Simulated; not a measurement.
# ZrCu3: from a guess to a relaxed structure

Aim: relax a trial structure of ZrCu3 and see where it ends.

Program: an electronic-structure code. Level of theory: DFT PBE, scalar-relativistic, plane waves, PAW. These are calculated values, not measurements.

### 1 The system as given

It takes space group Im-3m (No. 229, cubic). The conventional cell has a = 4.827 Å, b = 4.827 Å, c = 4.827 Å, α = 90.00°, β = 90.00°, γ = 90.00°. Zr (site symmetry m-3m) is surrounded by 6 Cu at 2.41 Å. Cu (site symmetry 4/mmm) is surrounded by 2 Zr at 2.41 Å and 4 Cu at 2.41 Å.

Coordinates:

```cif
data_structure
_symmetry_space_group_name_H-M 'P 1'
_symmetry_Int_Tables_number 1
_cell_length_a 4.1799
_cell_length_b 4.1799
_cell_length_c 4.1799
_cell_angle_alpha 109.471
_cell_angle_beta 109.471
_cell_angle_gamma 109.471
_cell_volume 56.22
loop_
_atom_site_label
_atom_site_type_symbol
_atom_site_fract_x
_atom_site_fract_y
_atom_site_fract_z
_atom_site_occupancy
Zr1 Zr 0.00000 0.00000 0.00000 1
Cu1 Cu 0.00000 0.50000 0.50000 1
Cu2 Cu 0.50000 0.00000 0.50000 1
Cu3 Cu 0.50000 0.50000 0.00000 1
```

A structure generator made this guess: species swapped into a database cell of Sb3Au (Im-3m, No. 229), with Cu on the Sb sites and Zr on the Au sites. The dimensions are guesses.

### 2 The guess as it stands, on a coarse mesh

input.yaml

```yaml
crystal:
  lattice:
    - [-2.41328985, 2.41328985, 2.41328985]
    - [2.41328985, -2.41328985, 2.41328985]
    - [2.41328985, 2.41328985, -2.41328985]
  atoms:
    - { symbol: Zr, position: [0.0, 0.0, 0.0] }
    - { symbol: Cu, position: [0.0, 0.5, 0.5] }
    - { symbol: Cu, position: [0.5, 0.0, 0.5] }
    - { symbol: Cu, position: [0.5, 0.5, 0.0] }
basis:
  ecutwfc: 420
kpoints:
  mp_grid: { grid: [6, 6, 6] }
hamiltonian:
  xc: pbe
scf:
  occupations: { method: gaussian, width: 0.1 }
  lower_state_search: "off"
output:
  forces: true
  stress: true
  eigenvalues: true
```

On the command line:

```
$ dft run input.yaml --threads 1 --pin off --max-ram 2048MiB --backend cpu --events-out ev --progress --plain --runs-dir out
```

The program printed, shortened:

```text
Warning: RAYON_NUM_THREADS=1 ignored (pool sized by the plan → 1); use --threads N
[...]
Pseudopotentials: kind: paw
Pseudopotential: Zr, paw, valence charge 12, recommended cutoff 420 eV (normal), Zr.paw
Pseudopotential: Cu, paw, valence charge 19, recommended cutoff 420 eV (normal), Cu.paw
Functional definition: PBE
[...]
Crystal: 4 atoms, lattice volume = 56.220 Å³
Basis set: ecut = 420 eV, 1061 PW (Γ), exchange–correlation on 60×60×60 points (8 copies of the dense FFT grid, shifted against one another)
Bands: 42, of which v1, the nominal top of the filled ones, is band 35 counted from 1 (34 counted from 0)
Symmetry: 48 space group operations
Space group: Im-3m (ITA 229), of the structure as read, at distance tolerance 3.8e-5 Å
k-points: 16 of 216
[...]
SCF iter   1: F=—  HF=-24056.807785 eV  |F-HF|=—  |Δ(HF+E_count)|=         —  Δρ=7.22e-3  dr2=1.81e-2  ethr=1.77e-3  ⟨swp⟩=5.6  Hψ=2170  notcnv=0  defer=2
[...]
SCF iter   7: F=-24056.805060 eV  HF=-24056.805060 eV  |F-HF|=1.18e-8  |Δ(HF+E_count)|=   1.05e-7  Δρ=9.49e-6  dr2=2.90e-8  ethr=1.45e-10  ⟨swp⟩=7.4  Hψ=2749  notcnv=0
[...]
SCF converged after 7 iterations
Free energy (F): -24056.805060 eV
[...]
E sigma→0 (E₀):  -24056.794491 eV
Entropy (-TS):   -0.021137 eV (-5.284 meV/atom)
Fermi energy:    16.757693 eV
[...]
--- Forces (eV/Å), atoms counted from 1 ---
  atom   1  Zr    -0.00000000     0.00000000     0.00000000
  atom   2  Cu     0.00000000    -0.00000000     0.00000000
  atom   3  Cu     0.00000000     0.00000000    -0.00000000
  atom   4  Cu     0.00000000    -0.00000000    -0.00000000
[...]
--- Stress (GPa, compression-positive) ---
       20.808739       0.000000       0.000000
        0.000000      20.808739      -0.000000
        0.000000      -0.000000      20.808739
  P = ⅓ Tr σ = 20.8087 GPa (208.087 kbar)
--- Band table (eV; the first three rows and the last of 16) ---
[...]
```

Run time: 2.3 s. Hardware: 1 thread of Intel Xeon Platinum 8259CL at 2.50GHz (Skylake/Cascade Lake), shared host; peak memory 0.42 GiB.

From the probe: pressure 20.8 GPa, largest force 0.00 eV/Å, gap on this mesh none (metal). A cheap, loose relaxation comes first.

### 3 Coarse relaxation

Edit input.yaml of step 2 so:

```diff
@@ -23 +23,6 @@
   eigenvalues: true
+relax:
+  adjacent_minimum: "off"
+  f_tol: 0.04
+  max_steps: 70
+  cell: { stress_tol: 0.4 }
```

On the command line:

```
$ dft run input.yaml --threads 1 --pin off --max-ram 2048MiB --backend cpu --events-out ev --progress --plain --runs-dir out
```

The program printed:

```text
Warning: RAYON_NUM_THREADS=1 ignored (pool sized by the plan → 1); use --threads N
Engine: dft, x86_64-unknown-linux-gnu
Pseudopotentials: kind: paw
Pseudopotential: Zr, paw, valence charge 12, recommended cutoff 420 eV (normal), Zr.paw
Pseudopotential: Cu, paw, valence charge 19, recommended cutoff 420 eV (normal), Cu.paw
Functional definition: PBE
  parameter kappa = 0.804
  parameter beta = 0.06672455060314922
  exchange = pbe_x(kappa = kappa, mu = beta*pi^2/3)
  correlation = pbe_c(beta = beta)
Crystal: 4 atoms, lattice volume = 56.220 Å³
Basis set: ecut = 420 eV, 1061 PW (Γ), exchange–correlation on 60×60×60 points (8 copies of the dense FFT grid, shifted against one another)
Bands: 42, of which v1, the nominal top of the filled ones, is band 35 counted from 1 (34 counted from 0)
Symmetry: 48 space group operations
Space group: Im-3m (ITA 229), of the structure as read, at distance tolerance 3.8e-5 Å
k-points: 16 of 216
Non-local potential: Zr, projectors of the file, l = 0: 3, l = 1: 2, l = 2: 2, l = 3: 2
Non-local potential: Cu, projectors of the file, l = 0: 3, l = 1: 2, l = 2: 3, l = 3: 1
PAW form: soft (Blöchl's): semilocal exchange-correlation on the pseudo side does not see the compensation charge
PAW one-centre angular grid: Zr, 590 points (default); XC on 64 Gauss nodes
PAW one-centre angular grid: Cu, 590 points (default); XC on 64 Gauss nodes
Initial density: superposition of atomic densities (neutral atoms: chi_scale 0, normalization atom), corrected by the library's trained network
Initial wavefunctions: pseudopotential atomic-orbital guess
Functional: x = pbe(κ = 0.804, μ = 0.2195149727645171), c = pbe(β = 0.06672455060314922)
SCF iter   1: F=—  HF=-24056.807785 eV  |F-HF|=—  |Δ(HF+E_count)|=         —  Δρ=7.22e-3  dr2=1.81e-2  ethr=1.77e-3  ⟨swp⟩=5.6  Hψ=2170  notcnv=0  defer=2
preconditioner: auto → Kerker (q_TF=auto, 2.823 Å⁻¹)  [metal: Δε(μ)=0.046 eV  Ē_g=10.561 eV  σ=0.100 eV  W_gap=0.26  n_scr=18 (ndim 8)  ℏωp=32.5 eV  f_vac=0.000  D(μ)=4.17/eV (n_scr^D=42)]
SCF iter   2: F=—  HF=-24056.805862 eV  |F-HF|=—  |Δ(HF+E_count)|=   1.92e-3  Δρ=2.10e-3  dr2=2.80e-3  ethr=2.62e-5  ⟨swp⟩=2.0  Hψ=1092  notcnv=0  defer=2
SCF iter   3: F=—  HF=-24056.805411 eV  |F-HF|=—  |Δ(HF+E_count)|=   4.50e-4  Δρ=1.55e-3  dr2=1.38e-3  ethr=4.06e-6  ⟨swp⟩=1.4  Hψ=645  notcnv=0  defer=2
SCF iter   4: F=—  HF=-24056.805062 eV  |F-HF|=—  |Δ(HF+E_count)|=   3.50e-4  Δρ=3.69e-4  dr2=7.22e-5  ethr=2.00e-6  ⟨swp⟩=2.0  Hψ=903  notcnv=0  defer=2
SCF iter   5: F=—  HF=-24056.805062 eV  |F-HF|=—  |Δ(HF+E_count)|=   1.15e-7  Δρ=1.93e-4  dr2=1.94e-5  ethr=1.05e-7  ⟨swp⟩=2.0  Hψ=941  notcnv=0  defer=2
SCF iter   6: F=—  HF=-24056.805060 eV  |F-HF|=—  |Δ(HF+E_count)|=   1.70e-6  Δρ=2.21e-5  dr2=2.28e-7  ethr=2.81e-8  ⟨swp⟩=2.1  Hψ=812  notcnv=0  defer=2
SCF iter   7: F=-24056.805060 eV  HF=-24056.805060 eV  |F-HF|=1.18e-8  |Δ(HF+E_count)|=   1.05e-7  Δρ=9.49e-6  dr2=2.90e-8  ethr=1.45e-10  ⟨swp⟩=7.4  Hψ=2749  notcnv=0
SCF 1 converged in 7 iterations: F = -24056.805060 eV  dr2 = 2.90e-8
relax step   1: F+E_penalty+E_count = -24056.80505997 eV  Δ(F+E_penalty+E_count) = +0.000e0 eV  max|allowed force component| = 3.196e-29 eV/Å  Δτ_max = 0.0000 Å  P = +20.809 GPa  Ω = 56.220 Å³  (7 SCF iters, dr2 threshold 1.00e-7 eV, accepted)
Crystal: 4 atoms, lattice volume = 62.125 Å³
Basis set: ecut = 420 eV, 1205 PW (Γ), exchange–correlation on 60×60×60 points (8 copies of the dense FFT grid, shifted against one another)
Initial density: handed on by an earlier stage of this run
Initial wavefunctions: those handed on with the density
iter 1 solved again at ethr=2.09e-3 eV; its pass at ethr=3.10e-3 eV (dr2=1.44e0 eV) is discarded
SCF iter   1: F=—  HF=-24057.493235 eV  |F-HF|=—  |Δ(HF+E_count)|=         —  Δρ=5.00e-2  dr2=1.46e0  ethr=2.09e-3  ⟨swp⟩=1.0  Hψ=2904  notcnv=0
preconditioner: auto → Kerker (q_TF=auto, 2.776 Å⁻¹)  [metal: Δε(μ)=0.018 eV  Ē_g=10.271 eV  σ=0.100 eV  W_gap=0.10  n_scr=18 (ndim 8)  ℏωp=30.9 eV  f_vac=0.000  D(μ)=5.34/eV (n_scr^D=54)]
SCF iter   2: F=—  HF=-24057.313194 eV  |F-HF|=—  |Δ(HF+E_count)|=   1.80e-1  Δρ=9.63e-3  dr2=1.20e-1  ethr=2.09e-3  ⟨swp⟩=2.0  Hψ=1029  notcnv=0
SCF iter   3: F=—  HF=-24057.277253 eV  |F-HF|=—  |Δ(HF+E_count)|=   3.59e-2  Δρ=8.77e-3  dr2=7.95e-2  ethr=1.74e-4  ⟨swp⟩=2.0  Hψ=1147  notcnv=0  defer=20
SCF iter   4: F=—  HF=-24057.266800 eV  |F-HF|=—  |Δ(HF+E_count)|=   1.05e-2  Δρ=2.53e-3  dr2=1.87e-3  ethr=1.15e-4  ⟨swp⟩=2.0  Hψ=880  notcnv=0  defer=20
SCF iter   5: F=—  HF=-24057.268384 eV  |F-HF|=—  |Δ(HF+E_count)|=   1.58e-3  Δρ=1.33e-3  dr2=1.45e-3  ethr=2.71e-6  ⟨swp⟩=2.0  Hψ=1009  notcnv=0  defer=20
SCF iter   6: F=—  HF=-24057.268241 eV  |F-HF|=—  |Δ(HF+E_count)|=   1.42e-4  Δρ=1.31e-4  dr2=6.26e-6  ethr=2.10e-6  ⟨swp⟩=1.9  Hψ=803  notcnv=0  defer=20
SCF iter   7: F=—  HF=-24057.268221 eV  |F-HF|=—  |Δ(HF+E_count)|=   2.00e-5  Δρ=3.42e-5  dr2=6.08e-7  ethr=9.07e-9  ⟨swp⟩=2.0  Hψ=1134  notcnv=0  defer=20
SCF iter   8: F=-24057.268221 eV  HF=-24057.268222 eV  |F-HF|=9.47e-9  |Δ(HF+E_count)|=   7.50e-8  Δρ=9.03e-6  dr2=5.96e-8  ethr=5.80e-10  ⟨swp⟩=8.2  Hψ=2843  notcnv=0
SCF 2 converged in 8 iterations: F = -24057.268221 eV  dr2 = 5.96e-8
relax step   2: F+E_penalty+E_count = -24057.26822150 eV  Δ(F+E_penalty+E_count) = -4.632e-1 eV  max|allowed force component| = 3.370e-29 eV/Å  Δτ_max = 0.0000 Å  P = +5.757 GPa  Ω = 62.125 Å³  energy of the carried Pulay correction = -3.215e-3 eV  (8 SCF iters, dr2 threshold 4.00e-7 eV, accepted)
Crystal: 4 atoms, lattice volume = 64.722 Å³
Basis set: ecut = 420 eV, 1253 PW (Γ), exchange–correlation on 60×60×60 points (8 copies of the dense FFT grid, shifted against one another)
iter 1 solved again at ethr=3.66e-4 eV; its pass at ethr=3.10e-3 eV (dr2=2.52e-1 eV) is discarded
SCF iter   1: F=—  HF=-24057.357822 eV  |F-HF|=—  |Δ(HF+E_count)|=         —  Δρ=2.06e-2  dr2=2.55e-1  ethr=3.66e-4  ⟨swp⟩=1.1  Hψ=2826  notcnv=0
preconditioner: auto → Kerker (q_TF=auto, 2.758 Å⁻¹)  [metal: Δε(μ)=0.085 eV  Ē_g=9.847 eV  σ=0.100 eV  W_gap=0.44  n_scr=18 (ndim 8)  ℏωp=30.3 eV  f_vac=0.000  D(μ)=4.72/eV (n_scr^D=54)]
SCF iter   2: F=—  HF=-24057.328988 eV  |F-HF|=—  |Δ(HF+E_count)|=   2.88e-2  Δρ=4.22e-3  dr2=2.42e-2  ethr=3.66e-4  ⟨swp⟩=2.2  Hψ=999  notcnv=0
SCF iter   3: F=—  HF=-24057.322989 eV  |F-HF|=—  |Δ(HF+E_count)|=   6.00e-3  Δρ=3.60e-3  dr2=1.34e-2  ethr=3.51e-5  ⟨swp⟩=2.9  Hψ=1153  notcnv=0
SCF iter   4: F=—  HF=-24057.321273 eV  |F-HF|=—  |Δ(HF+E_count)|=   1.72e-3  Δρ=8.37e-4  dr2=3.38e-4  ethr=1.93e-5  ⟨swp⟩=1.9  Hψ=817  notcnv=0
SCF iter   5: F=—  HF=-24057.321484 eV  |F-HF|=—  |Δ(HF+E_count)|=   2.11e-4  Δρ=1.83e-4  dr2=3.83e-5  ethr=4.91e-7  ⟨swp⟩=2.1  Hψ=1001  notcnv=0
SCF iter   6: F=—  HF=-24057.321486 eV  |F-HF|=—  |Δ(HF+E_count)|=   1.69e-6  Δρ=3.86e-5  dr2=7.54e-7  ethr=5.55e-8  ⟨swp⟩=2.1  Hψ=947  notcnv=0
SCF iter   7: F=-24057.321486 eV  HF=-24057.321486 eV  |F-HF|=8.86e-9  |Δ(HF+E_count)|=   1.09e-7  Δρ=1.22e-5  dr2=8.94e-8  ethr=5.80e-10  ⟨swp⟩=6.6  Hψ=2790  notcnv=0
SCF 3 converged in 7 iterations: F = -24057.321486 eV  dr2 = 8.94e-8
relax step   3: F+E_penalty+E_count = -24057.32148626 eV  Δ(F+E_penalty+E_count) = -5.326e-2 eV  max|allowed force component| = 2.873e-29 eV/Å  Δτ_max = 0.0000 Å  P = +1.134 GPa  Ω = 64.722 Å³  energy of the carried Pulay correction = -4.530e-3 eV  (7 SCF iters, dr2 threshold 4.00e-7 eV, accepted)
Crystal: 4 atoms, lattice volume = 65.474 Å³
Basis set: ecut = 420 eV, 1289 PW (Γ), exchange–correlation on 60×60×60 points (8 copies of the dense FFT grid, shifted against one another)
iter 1 solved again at ethr=2.94e-5 eV; its pass at ethr=3.10e-3 eV (dr2=2.03e-2 eV) is discarded
SCF iter   1: F=—  HF=-24057.326459 eV  |F-HF|=—  |Δ(HF+E_count)|=         —  Δρ=5.80e-3  dr2=2.03e-2  ethr=2.94e-5  ⟨swp⟩=1.1  Hψ=2772  notcnv=0
preconditioner: auto → Kerker (q_TF=auto, 2.752 Å⁻¹)  [metal: Δε(μ)=0.044 eV  Ē_g=9.685 eV  σ=0.100 eV  W_gap=0.25  n_scr=18 (ndim 8)  ℏωp=30.1 eV  f_vac=0.000  D(μ)=4.47/eV (n_scr^D=54)]
SCF iter   2: F=—  HF=-24057.324231 eV  |F-HF|=—  |Δ(HF+E_count)|=   2.23e-3  Δρ=1.29e-3  dr2=2.15e-3  ethr=2.94e-5  ⟨swp⟩=2.1  Hψ=891  notcnv=0
SCF iter   3: F=—  HF=-24057.323773 eV  |F-HF|=—  |Δ(HF+E_count)|=   4.58e-4  Δρ=9.49e-4  dr2=9.46e-4  ethr=3.12e-6  ⟨swp⟩=2.0  Hψ=952  notcnv=0
SCF iter   4: F=—  HF=-24057.323655 eV  |F-HF|=—  |Δ(HF+E_count)|=   1.19e-4  Δρ=2.05e-4  dr2=2.56e-5  ethr=1.37e-6  ⟨swp⟩=1.4  Hψ=732  notcnv=0
SCF iter   5: F=—  HF=-24057.323656 eV  |F-HF|=—  |Δ(HF+E_count)|=   1.08e-6  Δρ=6.73e-5  dr2=1.80e-6  ethr=3.72e-8  ⟨swp⟩=2.0  Hψ=939  notcnv=0
SCF iter   6: F=-24057.323655 eV  HF=-24057.323656 eV  |F-HF|=2.81e-7  |Δ(HF+E_count)|=   1.00e-7  Δρ=2.77e-5  dr2=3.38e-7  ethr=5.80e-10  ⟨swp⟩=5.9  Hψ=2877  notcnv=0
SCF 4 converged in 6 iterations: F = -24057.323655 eV  dr2 = 3.38e-7
relax step   4: F+E_penalty+E_count = -24057.32365527 eV  Δ(F+E_penalty+E_count) = -2.169e-3 eV  max|allowed force component| = 2.606e-29 eV/Å  Δτ_max = 0.0000 Å  P = -0.040 GPa  Ω = 65.474 Å³  energy of the carried Pulay correction = -4.900e-3 eV  (6 SCF iters, dr2 threshold 4.00e-7 eV, accepted)
Initial wavefunctions: pseudopotential atomic-orbital guess (no wavefunctions were taken with the density)
iter 1 solved again at ethr=1.17e-7 eV; its pass at ethr=3.10e-3 eV (dr2=8.04e-5 eV) is discarded
SCF iter   1: F=—  HF=-24057.315468 eV  |F-HF|=—  |Δ(HF+E_count)|=         —  Δρ=2.26e-3  dr2=8.32e-5  ethr=1.17e-7  ⟨swp⟩=3.1  Hψ=3869  notcnv=0
preconditioner: auto → Kerker (q_TF=auto, 2.752 Å⁻¹)  [metal: Δε(μ)=0.048 eV  Ē_g=9.651 eV  σ=0.100 eV  W_gap=0.26  n_scr=18 (ndim 8)  ℏωp=30.1 eV  f_vac=0.000  D(μ)=4.34/eV (n_scr^D=42)]
SCF iter   2: F=—  HF=-24057.325841 eV  |F-HF|=—  |Δ(HF+E_count)|=   1.04e-2  Δρ=1.20e-3  dr2=5.83e-5  ethr=1.17e-7  ⟨swp⟩=2.0  Hψ=965  notcnv=0
SCF iter   3: F=—  HF=-24057.328998 eV  |F-HF|=—  |Δ(HF+E_count)|=   3.16e-3  Δρ=3.08e-4  dr2=2.24e-6  ethr=8.45e-8  ⟨swp⟩=2.0  Hψ=777  notcnv=0
SCF iter   4: F=—  HF=-24057.329238 eV  |F-HF|=—  |Δ(HF+E_count)|=   2.39e-4  Δρ=1.09e-5  dr2=6.06e-8  ethr=3.25e-9  ⟨swp⟩=2.0  Hψ=968  notcnv=0
SCF iter   5: F=—  HF=-24057.329238 eV  |F-HF|=—  |Δ(HF+E_count)|=   2.15e-7  Δρ=9.12e-6  dr2=4.44e-8  ethr=8.79e-11  ⟨swp⟩=2.0  Hψ=1223  notcnv=0
SCF iter   6: F=—  HF=-24057.329238 eV  |F-HF|=—  |Δ(HF+E_count)|=   1.90e-8  Δρ=2.78e-6  dr2=4.73e-9  ethr=6.43e-11  ⟨swp⟩=2.2  Hψ=997  notcnv=0
SCF iter   7: F=-24057.329238 eV  HF=-24057.329238 eV  |F-HF|=6.55e-11  |Δ(HF+E_count)|=  3.27e-10  Δρ=7.67e-7  dr2=4.95e-10  ethr=3.71e-12  ⟨swp⟩=4.0  Hψ=2052  notcnv=0
SCF 5 converged in 7 iterations: F = -24057.329238 eV  dr2 = 4.95e-10
relax step   5: F+E_penalty+E_count = -24057.32923779 eV  Δ(F+E_penalty+E_count) = -5.583e-3 eV  max|allowed force component| = 3.117e-29 eV/Å  Δτ_max = 0.0000 Å  P = +0.086 GPa  Ω = 65.474 Å³  stress off target by 8.65e-2 GPa  SCF on the basis re-selected at this cell (its energy is not comparable with the rows above)  (7 SCF iters)
basis re-selected at this cell: Δ(F+E_penalty+E_count) = -5.583e-3 eV, ΔP = +0.126 GPa vs the last step (what re-selecting the basis moved, of the pressure what is left beyond the Pulay correction that the steps carried, after the strain that the cell walked since its last selection, with what the two solves' SCF thresholds leave and, on support functions, any second-order correction that the steps lacked; it is no measure of the basis error at this ecutwfc). This SCF's stress stands 8.65e-2 GPa from its target on what of the cell is left free (relax.cell.stress_tol is 4.00e-1 GPa) and its largest allowed force component is 3.12e-29 eV/Å (relax.f_tol is 4.00e-2 eV/Å): within both
SCF converged after 7 iterations
Free energy (F): -24057.329238 eV
Harris-Foulkes:  -24057.329238 eV  (|F-HF|=6.55e-11)
Internal energy: -24057.307508 eV  (E = F + TS)
E sigma→0 (E₀):  -24057.318373 eV
Entropy (-TS):   -0.021730 eV (-5.433 meV/atom)
Fermi energy:    13.788479 eV
--- Per-component energies (eV) ---
  E_band       = -1369.585541
  E_kinetic    = 1231.128217
  E_local      = -14989.849286  (includes V_loc(G=0)·N_el)
  E_nonlocal   = 1245.434648
  E_hartree    = 6554.611984
  E_xc         = -428.680810
  E_vxc        = -535.381385  (∫ρ·V_xc dr)
  E_paw        = -7939.430492  (= ΣΔE_a)
  E_vpaw       = -1430.144000  (= ΣTr[D̂ρ^β])
  E_aug_tail   = 0.000890  (compensation charges beyond the density's cutoff)
  E_ewald      = -9730.522658
  E_smearing   = -0.021730  (= −TS)
  E_closure    = 0.000000  (closes the sum)
  Σ components = -24057.329238   (vs F -24057.329238, Δ=0.00e0)
--- Forces (eV/Å), atoms counted from 1 ---
  atom   1  Zr     0.00000000    -0.00000000    -0.00000000
  atom   2  Cu    -0.00000000    -0.00000000    -0.00000000
  atom   3  Cu     0.00000000     0.00000000     0.00000000
  atom   4  Cu     0.00000000     0.00000000    -0.00000000
  max |Σ_I F_I| component: 1.08e-28 eV/Å
--- Stress (GPa, compression-positive) ---
        0.086495      -0.000000      -0.000000
       -0.000000       0.086495      -0.000000
       -0.000000      -0.000000       0.086495
  P = ⅓ Tr σ = 0.0865 GPa (0.865 kbar)
--- Band table (eV; the first three rows and the last of 16) ---
  k-point 0: bands = ["-99.1367", "-99.1293", "-99.1293", "-56.7197", "-56.7197", "-56.7197", "-56.4185", "-56.4185", "-56.4185", "-56.3596", "-56.3596", "-56.3596", "-35.5758", "-13.6332", "-13.6332", "-13.6332", "6.2292", "9.2386", "9.2386", "9.2386", "9.5755", "9.5755", "10.1167", "10.2442", "10.2442", "10.9873", "10.9873", "10.9873", "11.4728", "11.4728", "11.4728", "12.1831", "15.1849", "15.1849", "15.3482", "15.3482", "15.3482", "16.5541", "16.5541", "16.5541", "19.1489", "19.1489"]
  k-point 1: bands = ["-99.1363", "-99.1298", "-99.1294", "-56.7198", "-56.7197", "-56.7196", "-56.4185", "-56.4146", "-56.4146", "-56.3636", "-56.3635", "-56.3596", "-35.5749", "-13.6450", "-13.6375", "-13.6361", "6.6020", "9.3440", "9.3854", "9.3956", "9.6488", "9.7266", "10.1180", "10.2780", "10.3655", "10.9202", "10.9275", "10.9413", "11.3871", "11.4275", "11.4390", "11.9587", "13.6124", "14.4899", "14.6244", "15.1450", "15.4107", "17.1112", "17.2762", "17.6925", "18.7791", "18.8344"]
  k-point 2: bands = ["-99.1351", "-99.1309", "-99.1294", "-56.7201", "-56.7197", "-56.7194", "-56.4186", "-56.4040", "-56.4037", "-56.3745", "-56.3743", "-56.3596", "-35.5732", "-13.6685", "-13.6462", "-13.6419", "7.6264", "9.6060", "9.6333", "9.7503", "9.8419", "10.0591", "10.1063", "10.4994", "10.6123", "10.6863", "10.7666", "10.8339", "11.1572", "11.3547", "11.3991", "11.4762", "11.9161", "13.6922", "14.0147", "14.4378", "15.6196", "15.8881", "16.5222", "18.0713", "19.1176", "20.3285"]
  k-point 15: bands = ["-99.1342", "-99.1342", "-99.1269", "-56.7197", "-56.7197", "-56.7197", "-56.4186", "-56.4186", "-56.4186", "-56.3596", "-56.3596", "-56.3596", "-35.5734", "-13.6549", "-13.6549", "-13.6549", "9.0375", "9.0375", "9.8241", "9.8365", "9.8365", "9.9140", "9.9140", "9.9140", "10.0887", "10.8678", "10.8678", "10.8678", "11.4296", "11.4296", "11.4296", "12.7399", "12.7399", "12.7399", "12.9245", "12.9245", "16.0623", "16.0623", "16.0623", "16.5646", "20.0412", "20.0412"]
--- Relaxed structure (4 steps of the walk, 4 accepted, 1 SCFs on fresh bases) ---
  F+E_penalty+E_count = -24057.32923779 eV   max|allowed force component| = 3.117e-29 eV/Å   (the final SCF, on the basis selected at the relaxed cell)
  cell:  # Å, volume = 65.4739 Å³
    - [-2.5390388246123052, 2.5390388246123052, 2.5390388246123052]
    - [2.5390388246123052, -2.5390388246123052, 2.5390388246123052]
    - [2.5390388246123052, 2.5390388246123052, -2.5390388246123052]
  atoms:
    - { symbol: Zr, position: [-5.611300657257673e-36, 2.234128965374534e-35, 2.3588245355362847e-35] }
    - { symbol: Cu, position: [-2.78206337938451e-35, 0.5, 0.5] }
    - { symbol: Cu, position: [0.5, -2.65229949456018e-34, 0.5] }
    - { symbol: Cu, position: [0.5, 0.5, 3.8561559597896527e-35] }
```

It took 13 s on 1 thread of Intel Xeon Platinum 8259CL at 2.50GHz (Skylake/Cascade Lake), shared host; peak memory 0.44 GiB.

Step by step:

| step | energy from step 1 (eV/cell) | largest force component (eV/Å) | pressure (GPa) | volume (Å³) |
| --- | --- | --- | --- | --- |
| 1 | 0.0000 | 0.0000 | 20.81 | 56.22 |
| 2 | -0.4632 | 0.0000 | 5.76 | 62.12 |
| 3 | -0.5164 | 0.0000 | 1.13 | 64.72 |
| 4 | -0.5186 | 0.0000 | -0.04 | 65.47 |
| 5 | -0.5242 | 0.0000 | 0.09 | 65.47 |

Step 1 is the start. Step 5 repeats the geometry before it on a plane-wave basis chosen anew for that cell, so its energy need not be comparable with the rows above.

Lengths and angles in the start's conventional setting:

|  | before | after | change |
| --- | --- | --- | --- |
| a (Å) | 4.827 | 5.078 | +5.2 % |
| b (Å) | 4.827 | 5.078 | +5.2 % |
| c (Å) | 4.827 | 5.078 | +5.2 % |
| volume (Å³/atom) | 14.05 | 16.37 | +16.5 % |
| shortest distance (Å) | 2.413 | 2.539 | +5.2 % |
| space group (0.01 Å) | Im-3m | Im-3m | same |

The run keeps the 48 symmetry operations of the start, so it could not have lowered the symmetry.

(Continued in part 2 of 2.)
